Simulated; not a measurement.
# Mo2Ru: what a guessed cell relaxes into, part 2 of 3

Where does this trial cell of Mo2Ru go when cell and atoms are let free?

DFT PBE, scalar-relativistic, plane waves, PAW.

### Step 3. Coarse relaxation

Contents of input.yaml:

```yaml
crystal:
  lattice:
    - [2.89204611, 0.0, 0.0]
    - [-1.44602306, 2.5045854, 0.0]
    - [0.0, 0.0, 13.62648771]
  atoms:
    - { symbol: Mo, position: [0.33333333, 0.66666667, 0.08333333] }
    - { symbol: Mo, position: [0.33333333, 0.66666667, 0.41666667] }
    - { symbol: Mo, position: [0.66666667, 0.33333333, 0.91666667] }
    - { symbol: Mo, position: [0.66666667, 0.33333333, 0.58333333] }
    - { symbol: Ru, position: [0.33333333, 0.66666667, 0.75] }
    - { symbol: Ru, position: [0.66666667, 0.33333333, 0.25] }
basis:
  ecutwfc: 420
kpoints:
  mp_grid: { grid: [6, 6, 2] }
hamiltonian:
  xc: pbe
scf:
  occupations: { method: gaussian, width: 0.1 }
  lower_state_search: "off"
output:
  forces: true
  stress: true
  eigenvalues: true
relax:
  adjacent_minimum: "off"
  f_tol: 0.04
  max_steps: 70
  cell: { stress_tol: 0.4 }
```

Launch:

```console
> dft run input.yaml --threads 1 --pin off --max-ram 2560MiB --backend cpu --events-out ev --progress --plain --runs-dir out
```

Log:

```text
Warning: RAYON_NUM_THREADS=1 ignored (pool sized by the plan → 1); use --threads N
Engine: dft, aarch64-unknown-linux-gnu
Pseudopotentials: kind: paw
Pseudopotential: Mo, paw, valence charge 14, recommended cutoff 420 eV (normal), Mo.paw
Pseudopotential: Ru, paw, valence charge 16, recommended cutoff 420 eV (normal), Ru.paw
Functional definition: PBE
  parameter kappa = 0.804
  parameter beta = 0.06672455060314922
  exchange = pbe_x(kappa = kappa, mu = beta*pi^2/3)
  correlation = pbe_c(beta = beta)
Crystal: 6 atoms, lattice volume = 98.702 Å³
Basis set: ecut = 420 eV, 1917 PW (Γ), exchange–correlation on 40×40×192 points (8 copies of the dense FFT grid, shifted against one another)
Bands: 53, of which v1, the nominal top of the filled ones, is band 44 counted from 1 (43 counted from 0)
Symmetry: 24 space group operations
Space group: P63/mmc (ITA 194), of the structure as read, at distance tolerance 4.6e-5 Å
k-points: 14 of 72
Non-local potential: Mo, projectors of the file, l = 0: 3, l = 1: 2, l = 2: 2, l = 3: 1
Non-local potential: Ru, projectors of the file, l = 0: 3, l = 1: 2, l = 2: 2, l = 3: 1
PAW form: soft (Blöchl's): semilocal exchange-correlation on the pseudo side does not see the compensation charge
PAW one-centre angular grid: Mo, 590 points (default); XC on 64 Gauss nodes
PAW one-centre angular grid: Ru, 590 points (default); XC on 64 Gauss nodes
Initial density: superposition of atomic densities (neutral atoms: chi_scale 0, normalization atom), corrected by the library's trained network
Initial wavefunctions: pseudopotential atomic-orbital guess
Functional: x = pbe(κ = 0.804, μ = 0.2195149727645171), c = pbe(β = 0.06672455060314922)
SCF iter   1: F=—  HF=-31579.481457 eV  |F-HF|=—  |Δ(HF+E_count)|=         —  Δρ=9.81e-3  dr2=8.83e-2  ethr=1.77e-3  ⟨swp⟩=4.6  Hψ=2240  notcnv=0
preconditioner: auto → Kerker (q_TF=auto, 2.677 Å⁻¹)  [metal: Δε(μ)=0.062 eV  Ē_g=3.785 eV  σ=0.100 eV  W_gap=0.34  n_scr=40 (ndim 8)  ℏωp=23.6 eV  f_vac=0.000  D(μ)=10.34/eV (n_scr^D=114)]
SCF iter   2: F=—  HF=-31579.477116 eV  |F-HF|=—  |Δ(HF+E_count)|=   4.34e-3  Δρ=5.40e-3  dr2=2.87e-2  ethr=1.00e-4  ⟨swp⟩=1.3  Hψ=860  notcnv=0
SCF iter   3: F=—  HF=-31579.474930 eV  |F-HF|=—  |Δ(HF+E_count)|=   2.19e-3  Δρ=7.16e-4  dr2=4.46e-4  ethr=3.26e-5  ⟨swp⟩=2.1  Hψ=952  notcnv=0
SCF iter   4: F=—  HF=-31579.474911 eV  |F-HF|=—  |Δ(HF+E_count)|=   1.87e-5  Δρ=1.52e-4  dr2=1.52e-5  ethr=5.06e-7  ⟨swp⟩=2.4  Hψ=1238  notcnv=0
SCF iter   5: F=—  HF=-31579.474957 eV  |F-HF|=—  |Δ(HF+E_count)|=   4.58e-5  Δρ=4.52e-5  dr2=2.59e-6  ethr=1.73e-8  ⟨swp⟩=2.0  Hψ=1068  notcnv=0
SCF iter   6: F=—  HF=-31579.474957 eV  |F-HF|=—  |Δ(HF+E_count)|=   7.25e-8  Δρ=1.25e-5  dr2=1.48e-7  ethr=2.95e-9  ⟨swp⟩=2.3  Hψ=1037  notcnv=0
SCF iter   7: F=-31579.474957 eV  HF=-31579.474957 eV  |F-HF|=1.23e-9  |Δ(HF+E_count)|=   6.82e-9  Δρ=2.02e-6  dr2=4.17e-9  ethr=1.14e-10  ⟨swp⟩=6.3  Hψ=2353  notcnv=0
SCF 1 converged in 7 iterations: F = -31579.474957 eV  dr2 = 4.17e-9
relax step   1: F+E_penalty+E_count = -31579.47495669 eV  Δ(F+E_penalty+E_count) = +0.000e0 eV  max|allowed force component| = 1.446e0 eV/Å  Δτ_max = 0.0000 Å  P = -16.542 GPa  Ω = 98.702 Å³  (7 SCF iters, dr2 threshold 1.00e-7 eV, accepted)
Crystal: 6 atoms, lattice volume = 87.188 Å³
Basis set: ecut = 420 eV, 1707 PW (Γ), exchange–correlation on 40×40×192 points (8 copies of the dense FFT grid, shifted against one another)
Initial density: handed on by an earlier stage of this run
Initial wavefunctions: those handed on with the density
iter 1 solved again at ethr=3.63e-4 eV; its pass at ethr=3.10e-3 eV (dr2=3.19e-1 eV) is discarded
SCF iter   1: F=—  HF=-31580.035297 eV  |F-HF|=—  |Δ(HF+E_count)|=         —  Δρ=1.49e-2  dr2=3.18e-1  ethr=3.63e-4  ⟨swp⟩=1.2  Hψ=3853  notcnv=0
preconditioner: auto → Kerker (q_TF=auto, 2.733 Å⁻¹)  [metal: Δε(μ)=0.033 eV  Ē_g=4.542 eV  σ=0.100 eV  W_gap=0.19  n_scr=28 (ndim 8)  ℏωp=25.2 eV  f_vac=0.000  D(μ)=5.95/eV (n_scr^D=68)]
SCF iter   2: F=—  HF=-31580.023122 eV  |F-HF|=—  |Δ(HF+E_count)|=   1.22e-2  Δρ=9.03e-3  dr2=1.30e-1  ethr=3.61e-4  ⟨swp⟩=1.0  Hψ=742  notcnv=0
SCF iter   3: F=—  HF=-31580.014394 eV  |F-HF|=—  |Δ(HF+E_count)|=   8.73e-3  Δρ=8.48e-4  dr2=2.20e-3  ethr=1.48e-4  ⟨swp⟩=1.4  Hψ=749  notcnv=0
SCF iter   4: F=—  HF=-31580.013992 eV  |F-HF|=—  |Δ(HF+E_count)|=   4.02e-4  Δρ=2.84e-4  dr2=7.28e-5  ethr=2.50e-6  ⟨swp⟩=2.1  Hψ=954  notcnv=0
SCF iter   5: F=—  HF=-31580.014014 eV  |F-HF|=—  |Δ(HF+E_count)|=   2.22e-5  Δρ=8.29e-5  dr2=9.40e-6  ethr=8.27e-8  ⟨swp⟩=2.0  Hψ=1364  notcnv=0
SCF iter   6: F=-31580.014013 eV  HF=-31580.014014 eV  |F-HF|=1.23e-7  |Δ(HF+E_count)|=   9.21e-7  Δρ=2.13e-5  dr2=3.50e-7  ethr=6.82e-10  ⟨swp⟩=5.4  Hψ=3353  notcnv=0
SCF 2 converged in 6 iterations: F = -31580.014013 eV  dr2 = 3.50e-7
relax step   2: F+E_penalty+E_count = -31580.01401342 eV  Δ(F+E_penalty+E_count) = -5.391e-1 eV  max|allowed force component| = 8.310e-1 eV/Å  Δτ_max = 0.1051 Å  P = +14.449 GPa  Ω = 87.188 Å³  energy of the carried Pulay correction = +3.360e-3 eV  (6 SCF iters, dr2 threshold 6.00e-7 eV, accepted)
Crystal: 6 atoms, lattice volume = 92.720 Å³
Basis set: ecut = 420 eV, 1835 PW (Γ), exchange–correlation on 40×40×192 points (8 copies of the dense FFT grid, shifted against one another)
iter 1 solved again at ethr=2.24e-5 eV; its pass at ethr=3.10e-3 eV (dr2=1.97e-2 eV) is discarded
SCF iter   1: F=—  HF=-31580.254458 eV  |F-HF|=—  |Δ(HF+E_count)|=         —  Δρ=5.11e-3  dr2=2.19e-2  ethr=2.24e-5  ⟨swp⟩=2.7  Hψ=3775  notcnv=0
preconditioner: auto → Kerker (q_TF=auto, 2.705 Å⁻¹)  [metal: Δε(μ)=0.015 eV  Ē_g=4.176 eV  σ=0.100 eV  W_gap=0.08  n_scr=28 (ndim 8)  ℏωp=24.4 eV  f_vac=0.000  D(μ)=5.29/eV (n_scr^D=68)]
SCF iter   2: F=—  HF=-31580.253973 eV  |F-HF|=—  |Δ(HF+E_count)|=   4.85e-4  Δρ=2.64e-3  dr2=4.28e-3  ethr=2.24e-5  ⟨swp⟩=1.0  Hψ=742  notcnv=0
SCF iter   3: F=—  HF=-31580.254061 eV  |F-HF|=—  |Δ(HF+E_count)|=   8.84e-5  Δρ=4.77e-4  dr2=1.53e-4  ethr=4.86e-6  ⟨swp⟩=1.3  Hψ=749  notcnv=0
SCF iter   4: F=—  HF=-31580.254058 eV  |F-HF|=—  |Δ(HF+E_count)|=   3.46e-6  Δρ=8.48e-5  dr2=8.84e-6  ethr=1.73e-7  ⟨swp⟩=2.5  Hψ=1320  notcnv=0
iter 5 did not close the SCF: its close was put off for the readings that it lacked (scf_convergence_deferred on its scf_iter line)
SCF iter   5: F=-31580.254056 eV  HF=-31580.254056 eV  |F-HF|=2.25e-8  |Δ(HF+E_count)|=   1.31e-6  Δρ=1.66e-5  dr2=1.41e-7  ethr=1.00e-8  ⟨swp⟩=2.0  Hψ=1036  notcnv=0
SCF iter   6: F=-31580.254056 eV  HF=-31580.254056 eV  |F-HF|=1.00e-8  |Δ(HF+E_count)|=   3.41e-9  Δρ=4.01e-6  dr2=1.98e-8  ethr=1.61e-10  ⟨swp⟩=3.4  Hψ=2560  notcnv=0
SCF 3 converged in 6 iterations: F = -31580.254056 eV  dr2 = 1.98e-8
relax step   3: F+E_penalty+E_count = -31580.25405644 eV  Δ(F+E_penalty+E_count) = -2.400e-1 eV  max|allowed force component| = 2.296e-1 eV/Å  Δτ_max = 0.0148 Å  P = -3.681 GPa  Ω = 92.720 Å³  energy of the carried Pulay correction = +1.695e-3 eV  (6 SCF iters, dr2 threshold 6.00e-7 eV, accepted)
Crystal: 6 atoms, lattice volume = 91.401 Å³
Basis set: ecut = 420 eV, 1809 PW (Γ), exchange–correlation on 40×40×192 points (8 copies of the dense FFT grid, shifted against one another)
iter 1 solved again at ethr=1.14e-4 eV; its pass at ethr=3.10e-3 eV (dr2=1.00e-1 eV) is discarded
SCF iter   1: F=—  HF=-31580.284352 eV  |F-HF|=—  |Δ(HF+E_count)|=         —  Δρ=5.27e-3  dr2=9.93e-2  ethr=1.14e-4  ⟨swp⟩=1.0  Hψ=3071  notcnv=0
preconditioner: auto → Kerker (q_TF=auto, 2.711 Å⁻¹)  [metal: Δε(μ)=0.090 eV  Ē_g=4.231 eV  σ=0.100 eV  W_gap=0.43  n_scr=28 (ndim 8)  ℏωp=24.6 eV  f_vac=0.000  D(μ)=5.96/eV (n_scr^D=68)]
SCF iter   2: F=—  HF=-31580.280525 eV  |F-HF|=—  |Δ(HF+E_count)|=   3.83e-3  Δρ=2.47e-3  dr2=2.67e-2  ethr=1.13e-4  ⟨swp⟩=1.0  Hψ=742  notcnv=0
SCF iter   3: F=—  HF=-31580.279146 eV  |F-HF|=—  |Δ(HF+E_count)|=   1.38e-3  Δρ=3.87e-4  dr2=6.20e-4  ethr=3.04e-5  ⟨swp⟩=1.3  Hψ=746  notcnv=0
SCF iter   4: F=—  HF=-31580.279085 eV  |F-HF|=—  |Δ(HF+E_count)|=   6.08e-5  Δρ=7.11e-5  dr2=9.22e-6  ethr=7.05e-7  ⟨swp⟩=2.1  Hψ=1121  notcnv=0
SCF iter   5: F=—  HF=-31580.279104 eV  |F-HF|=—  |Δ(HF+E_count)|=   1.89e-5  Δρ=1.51e-5  dr2=4.04e-7  ethr=1.05e-8  ⟨swp⟩=2.1  Hψ=1214  notcnv=0
SCF iter   6: F=-31580.279104 eV  HF=-31580.279104 eV  |F-HF|=5.49e-8  |Δ(HF+E_count)|=   2.47e-8  Δρ=6.40e-6  dr2=6.86e-8  ethr=4.59e-10  ⟨swp⟩=4.1  Hψ=2592  notcnv=0
SCF 4 converged in 6 iterations: F = -31580.279104 eV  dr2 = 6.86e-8
relax step   4: F+E_penalty+E_count = -31580.27910430 eV  Δ(F+E_penalty+E_count) = -2.505e-2 eV  max|allowed force component| = 6.465e-2 eV/Å  Δτ_max = 0.0162 Å  P = -0.394 GPa  Ω = 91.401 Å³  energy of the carried Pulay correction = +2.083e-3 eV  (6 SCF iters, dr2 threshold 6.00e-7 eV, accepted)
Crystal: 6 atoms, lattice volume = 91.260 Å³
Basis set: ecut = 420 eV, 1811 PW (Γ), exchange–correlation on 40×40×192 points (8 copies of the dense FFT grid, shifted against one another)
iter 1 solved again at ethr=7.79e-7 eV; its pass at ethr=3.10e-3 eV (dr2=6.85e-4 eV) is discarded
SCF iter   1: F=—  HF=-31580.280719 eV  |F-HF|=—  |Δ(HF+E_count)|=         —  Δρ=7.90e-4  dr2=7.69e-4  ethr=7.79e-7  ⟨swp⟩=3.1  Hψ=3075  notcnv=0
preconditioner: auto → Resta (q_TF=auto, 2.712 Å⁻¹)  ε∞=34.5  [insulator: Δε(μ)=0.117 eV  Ē_g=4.250 eV  σ=0.100 eV  W_gap=0.52  n_scr=28 (ndim 8)  ℏωp=24.6 eV  f_vac=0.000  D(μ)=5.43/eV (n_scr^D=68)  ε∞_Penn≈34.5]
SCF iter   2: F=—  HF=-31580.280626 eV  |F-HF|=—  |Δ(HF+E_count)|=   9.27e-5  Δρ=4.30e-4  dr2=2.60e-4  ethr=7.79e-7  ⟨swp⟩=1.0  Hψ=742  notcnv=0
SCF iter   3: F=—  HF=-31580.280598 eV  |F-HF|=—  |Δ(HF+E_count)|=   2.85e-5  Δρ=5.82e-5  dr2=6.77e-6  ethr=2.96e-7  ⟨swp⟩=2.1  Hψ=903  notcnv=0
iter 4 did not close the SCF: its close was put off for the readings that it lacked (scf_convergence_deferred on its scf_iter line)
SCF iter   4: F=-31580.280596 eV  HF=-31580.280596 eV  |F-HF|=2.37e-8  |Δ(HF+E_count)|=   1.54e-6  Δρ=1.28e-5  dr2=7.39e-8  ethr=7.69e-9  ⟨swp⟩=2.0  Hψ=933  notcnv=0
iter 5 did not close the SCF: its close was put off for the readings that it lacked (scf_convergence_deferred on its scf_iter line)
SCF iter   5: F=-31580.280596 eV  HF=-31580.280596 eV  |F-HF|=5.41e-9  |Δ(HF+E_count)|=   1.01e-8  Δρ=2.55e-6  dr2=8.16e-9  ethr=8.40e-11  ⟨swp⟩=2.1  Hψ=1333  notcnv=0
SCF iter   6: F=-31580.280596 eV  HF=-31580.280596 eV  |F-HF|=5.82e-11  |Δ(HF+E_count)|=  5.46e-10  Δρ=6.18e-7  dr2=2.79e-10  ethr=9.27e-12  ⟨swp⟩=2.1  Hψ=1701  notcnv=0
SCF 5 converged in 6 iterations: F = -31580.280596 eV  dr2 = 2.79e-10
relax step   5: F+E_penalty+E_count = -31580.28059611 eV  Δ(F+E_penalty+E_count) = -1.492e-3 eV  max|allowed force component| = 7.905e-3 eV/Å  Δτ_max = 0.0034 Å  P = +0.064 GPa  Ω = 91.260 Å³  energy of the carried Pulay correction = +2.125e-3 eV  (6 SCF iters, dr2 threshold 6.00e-7 eV, accepted)
Initial wavefunctions: pseudopotential atomic-orbital guess (no wavefunctions were taken with the density)
iter 1 solved again at ethr=9.53e-8 eV; its pass at ethr=3.10e-3 eV (dr2=8.38e-5 eV) is discarded
SCF iter   1: F=—  HF=-31580.278083 eV  |F-HF|=—  |Δ(HF+E_count)|=         —  Δρ=2.26e-4  dr2=6.80e-6  ethr=9.53e-8  ⟨swp⟩=3.0  Hψ=4360  notcnv=0
preconditioner: auto → Resta (q_TF=auto, 2.712 Å⁻¹)  ε∞=34.5  [insulator: Δε(μ)=0.115 eV  Ē_g=4.249 eV  σ=0.100 eV  W_gap=0.51  n_scr=28 (ndim 8)  ℏωp=24.6 eV  f_vac=0.000  D(μ)=5.44/eV (n_scr^D=68)  ε∞_Penn≈34.5]
SCF iter   2: F=—  HF=-31580.278102 eV  |F-HF|=—  |Δ(HF+E_count)|=   1.92e-5  Δρ=1.17e-4  dr2=1.70e-6  ethr=7.72e-9  ⟨swp⟩=1.0  Hψ=742  notcnv=0
SCF iter   3: F=—  HF=-31580.278103 eV  |F-HF|=—  |Δ(HF+E_count)|=   1.28e-6  Δρ=8.14e-6  dr2=1.37e-8  ethr=1.94e-9  ⟨swp⟩=2.1  Hψ=1337  notcnv=0
iter 4 did not close the SCF: its close was put off for the readings that it lacked (scf_convergence_deferred on its scf_iter line)
SCF iter   4: F=-31580.278103 eV  HF=-31580.278103 eV  |F-HF|=6.55e-11  |Δ(HF+E_count)|=   1.02e-8  Δρ=1.15e-6  dr2=4.66e-10  ethr=1.56e-11  ⟨swp⟩=2.0  Hψ=1240  notcnv=0
iter 5 did not close the SCF: its close was put off for the readings that it lacked (scf_convergence_deferred on its scf_iter line)
SCF iter   5: F=-31580.278103 eV  HF=-31580.278103 eV  |F-HF|=3.64e-12  |Δ(HF+E_count)|=  1.53e-10  Δρ=2.28e-7  dr2=2.54e-11  ethr=1.00e-12  ⟨swp⟩=1.9  Hψ=758  notcnv=0
SCF iter   6: F=-31580.278103 eV  HF=-31580.278103 eV  |F-HF|=0.00e0  |Δ(HF+E_count)|=  3.64e-12  Δρ=2.69e-8  dr2=3.63e-13  ethr=1.00e-12  ⟨swp⟩=1.6  Hψ=1552  notcnv=0
SCF 6 converged in 6 iterations: F = -31580.278103 eV  dr2 = 3.63e-13
relax step   6: F+E_penalty+E_count = -31580.27810330 eV  Δ(F+E_penalty+E_count) = +2.493e-3 eV  max|allowed force component| = 7.974e-3 eV/Å  Δτ_max = 0.0000 Å  P = +0.079 GPa  Ω = 91.260 Å³  stress off target by 1.72e-1 GPa  SCF on the basis re-selected at this cell (its energy is not comparable with the rows above)  (6 SCF iters)
basis re-selected at this cell: Δ(F+E_penalty+E_count) = +2.493e-3 eV, ΔP = +0.014 GPa vs the last step (what re-selecting the basis moved, of the pressure what is left beyond the Pulay correction that the steps carried, after the strain that the cell walked since its last selection, with what the two solves' SCF thresholds leave and, on support functions, any second-order correction that the steps lacked; it is no measure of the basis error at this ecutwfc). This SCF's stress stands 1.72e-1 GPa from its target on what of the cell is left free (relax.cell.stress_tol is 4.00e-1 GPa) and its largest allowed force component is 7.97e-3 eV/Å (relax.f_tol is 4.00e-2 eV/Å): within both
SCF converged after 6 iterations
Free energy (F): -31580.278103 eV
Harris-Foulkes:  -31580.278103 eV  (|F-HF|=0.00e0)
Internal energy: -31580.250944 eV  (E = F + TS)
E sigma→0 (E₀):  -31580.264524 eV
Entropy (-TS):   -0.027159 eV (-4.527 meV/atom)
Fermi energy:    21.140160 eV
--- Per-component energies (eV) ---
  E_band       = -368.811682
  E_kinetic    = 2793.079573
  E_local      = -6039.336706  (includes V_loc(G=0)·N_el)
  E_nonlocal   = 1258.555563
  E_hartree    = 2016.397246
  E_xc         = -1114.665870
  E_vxc        = -1393.980818  (∫ρ·V_xc dr)
  E_paw        = -19726.986877  (= ΣΔE_a)
  E_vpaw       = -1019.923583  (= ΣTr[D̂ρ^β])
  E_aug_tail   = -0.000184  (compensation charges beyond the density's cutoff)
  E_ewald      = -10767.293690
  E_smearing   = -0.027159  (= −TS)
  E_closure    = -0.000000  (closes the sum)
  Σ components = -31580.278103   (vs F -31580.278103, Δ=0.00e0)
--- Forces (eV/Å), atoms counted from 1 ---
  atom   1  Mo    -0.00000000     0.00000000    -0.00797428
  atom   2  Mo    -0.00000000     0.00000000     0.00797428
  atom   3  Mo     0.00000000    -0.00000000     0.00797428
  atom   4  Mo     0.00000000    -0.00000000    -0.00797428
  atom   5  Ru     0.00000000    -0.00000000     0.00000000
  atom   6  Ru    -0.00000000     0.00000000     0.00000000
  max |Σ_I F_I| component: 4.63e-18 eV/Å
--- Stress (GPa, compression-positive) ---
        0.032033       0.000000       0.000000
        0.000000       0.032033       0.000000
        0.000000       0.000000       0.172053
  P = ⅓ Tr σ = 0.0787 GPa (0.787 kbar)
--- Band table (eV; the first three rows and the last of 14) ---
  k-point 0: bands = ["-51.4810", "-51.4810", "-39.7577", "-39.7561", "-39.6825", "-39.6809", "-21.4585", "-21.4575", "-21.1747", "-21.1747", "-21.1747", "-21.1747", "-14.0773", "-14.0389", "-13.5708", "-13.5318", "-13.1515", "-13.1515", "-13.1507", "-13.1507", "-13.1005", "-13.1005", "-13.0997", "-13.0997", "13.9922", "14.8309", "15.2006", "15.9291", "15.9688", "16.3245", "19.0315", "19.0315", "19.0823", "19.0823", "19.1483", "19.2184", "19.5498", "19.7872", "19.7872", "19.8264", "20.0465", "20.0465", "20.4524", "20.4524", "20.5898", "20.7530", "20.7530", "21.3472", "21.3472", "21.7254", "21.7254", "22.3884", "23.1950"]
  k-point 1: bands = ["-51.4810", "-51.4810", "-39.7569", "-39.7569", "-39.6817", "-39.6817", "-21.4580", "-21.4580", "-21.1746", "-21.1746", "-21.1746", "-21.1746", "-14.0588", "-14.0588", "-13.5506", "-13.5506", "-13.1511", "-13.1511", "-13.1511", "-13.1511", "-13.1001", "-13.1001", "-13.1001", "-13.1001", "14.2635", "14.2635", "15.7690", "15.7690", "16.1069", "16.1069", "19.0563", "19.0563", "19.0563", "19.0563", "19.2108", "19.2108", "19.4476", "19.4476", "19.8883", "19.8883", "19.8883", "19.8883", "20.6316", "20.6316", "20.6316", "20.6316", "21.5185", "21.5185", "21.5185", "21.5185", "21.6683", "21.6683", "23.4218"]
  k-point 2: bands = ["-51.4609", "-51.4609", "-39.7053", "-39.7042", "-39.6389", "-39.6377", "-21.4346", "-21.4340", "-21.3285", "-21.3284", "-21.2110", "-21.2110", "-14.0031", "-13.9794", "-13.5900", "-13.5595", "-13.4304", "-13.4301", "-13.4059", "-13.4016", "-13.2304", "-13.2292", "-13.1658", "-13.1646", "14.9398", "15.6229", "16.0040", "16.6638", "16.7255", "17.2298", "18.1692", "18.5222", "18.5548", "18.8315", "18.8692", "19.0878", "19.4079", "19.7140", "19.7862", "19.7910", "19.9463", "20.0707", "20.1425", "20.1836", "20.5070", "20.7243", "21.1000", "21.3405", "21.5185", "21.6264", "22.0714", "22.1068", "22.7950"]
  k-point 13: bands = ["-51.3897", "-51.3897", "-39.5010", "-39.5010", "-39.5008", "-39.5008", "-21.6006", "-21.6006", "-21.5924", "-21.5924", "-21.3510", "-21.3510", "-14.0382", "-14.0382", "-14.0235", "-14.0235", "-14.0098", "-14.0098", "-13.9088", "-13.9088", "-13.5645", "-13.5645", "-13.5516", "-13.5516", "16.8387", "16.8387", "17.4585", "17.4585", "17.7831", "17.7831", "17.8646", "17.8646", "17.9090", "17.9090", "18.6788", "18.6788", "19.3801", "19.3801", "19.4908", "19.4908", "19.8102", "19.8102", "21.0140", "21.0140", "21.2533", "21.2533", "23.0231", "23.0231", "23.0929", "23.0929", "23.8277", "23.8277", "24.1122"]
--- Relaxed structure (5 steps of the walk, 5 accepted, 1 SCFs on fresh bases) ---
  F+E_penalty+E_count = -31580.27810330 eV   max|allowed force component| = 7.974e-3 eV/Å   (the final SCF, on the basis selected at the relaxed cell)
  cell:  # Å, volume = 91.2597 Å³
    - [2.7667153023218214, 2.7616499543578574e-9, 0.0]
    - [-1.3833576535525698, 2.3960457354690154, 0.0]
    - [0.0, 0.0, 13.766375981640447]
  atoms:
    - { symbol: Mo, position: [0.33333333333333326, 0.6666666666666667, 0.08902694611917536] }
    - { symbol: Mo, position: [0.33333333333333326, 0.6666666666666667, 0.4109730538808246] }
    - { symbol: Mo, position: [0.6666666666666667, 0.33333333333333337, 0.9109730538808245] }
    - { symbol: Mo, position: [0.6666666666666667, 0.33333333333333337, 0.5890269461191753] }
    - { symbol: Ru, position: [0.33333333333333326, 0.6666666666666667, 0.7499999999999999] }
    - { symbol: Ru, position: [0.6666666666666667, 0.33333333333333337, 0.24999999999999997] }
```

Wall time 26 s (1 thread of Arm Neoverse V1, shared host); peak memory 0.39 GiB.

The steps of the relaxation:

| step | energy from step 1 (eV/cell) | largest force component (eV/Å) | pressure (GPa) | volume (Å³) |
| --- | --- | --- | --- | --- |
| 1 | 0.0000 | 1.4465 | -16.54 | 98.70 |
| 2 | -0.5391 | 0.8310 | 14.45 | 87.19 |
| 3 | -0.7791 | 0.2296 | -3.68 | 92.72 |
| 4 | -0.8041 | 0.0646 | -0.39 | 91.40 |
| 5 | -0.8056 | 0.0079 | 0.06 | 91.26 |
| 6 | -0.8031 | 0.0080 | 0.08 | 91.26 |

Step 1 is the start. Step 6 repeats the geometry before it on a plane-wave basis chosen anew for that cell, so its energy need not be comparable with the rows above.

|  | before | after | change |
| --- | --- | --- | --- |
| a (Å) | 2.892 | 2.767 | -4.3 % |
| b (Å) | 2.892 | 2.767 | -4.3 % |
| c (Å) | 13.626 | 13.766 | +1.0 % |
| volume (Å³/atom) | 16.45 | 15.21 | -7.5 % |
| shortest distance (Å) | 2.819 | 2.732 | -3.1 % |
| space group (0.01 Å) | P6_3/mmc | P6_3/mmc | same |

The run keeps the 24 symmetry operations of the start, so it could not have lowered the symmetry.

(Part 2 of 3 ends here.)
